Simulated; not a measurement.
# Ta2AsN: optical response

Program: an electronic-structure code. Level of theory: DFT PBE, scalar-relativistic, plane waves, PAW. These are calculated values, not measurements.

**1. The structure to begin with**

The structure is hexagonal, space group P-6m2 (No. 187). Conventional cell: a = 3.269 Å, b = 3.269 Å, c = 5.274 Å, α = 90.00°, β = 90.00°, γ = 120.00°. Around Ta (site symmetry 3m) lie 3 N at 2.30 Å and 3 As at 2.30 Å and 2 Ta at 2.64 Å. As (site symmetry -6m2) has 6 Ta at 2.30 Å as nearest neighbours. Around N (site symmetry -6m2) lie 6 Ta at 2.30 Å.

Structure file:

```xyz
4
Lattice="3.2688 0.0000 0.0000 -1.6344 2.8309 0.0000 0.0000 0.0000 5.2743" Properties=species:S:1:pos:R:3 pbc="T T T"
Ta    1.6344    0.9436    3.9557
Ta    1.6344    0.9436    1.3186
As    0.0000    0.0000    0.0000
N     0.0000    1.8873    2.6372
```

This is a trial structure built by rule; it need not be a known or stable form of this composition.

(A quick probe on a coarse mesh, which set the mesh and smearing, is not shown.)

**3. A loose first relaxation**

input.yaml

```yaml
crystal:
  lattice:
    - [3.2688383483, 0.0, 0.0]
    - [-1.6344191742, 2.8308970505, 0.0]
    - [0.0, 0.0, 5.2743230189]
  atoms:
    - { symbol: Ta, position: [0.6666666667, 0.3333333333, 0.75] }
    - { symbol: Ta, position: [0.6666666667, 0.3333333333, 0.25] }
    - { symbol: As, position: [0.0, 0.0, 0.0] }
    - { symbol: "N", position: [0.3333333333, 0.6666666667, 0.5] }
basis:
  ecutwfc: 420
kpoints:
  mp_grid: { grid: [9, 9, 4] }
hamiltonian:
  xc: pbe
scf:
  occupations: { method: gaussian, width: 0.1 }
output:
  forces: true
  stress: true
  eigenvalues: true
relax:
  adjacent_minimum: "off"
  f_tol: 0.05
  max_steps: 80
  cell: { stress_tol: 0.5 }
```

What time and memory should one allow on 1 thread of an x86-64 CPU, shared host?

About 67 s, with a peak of 0.49 GiB.
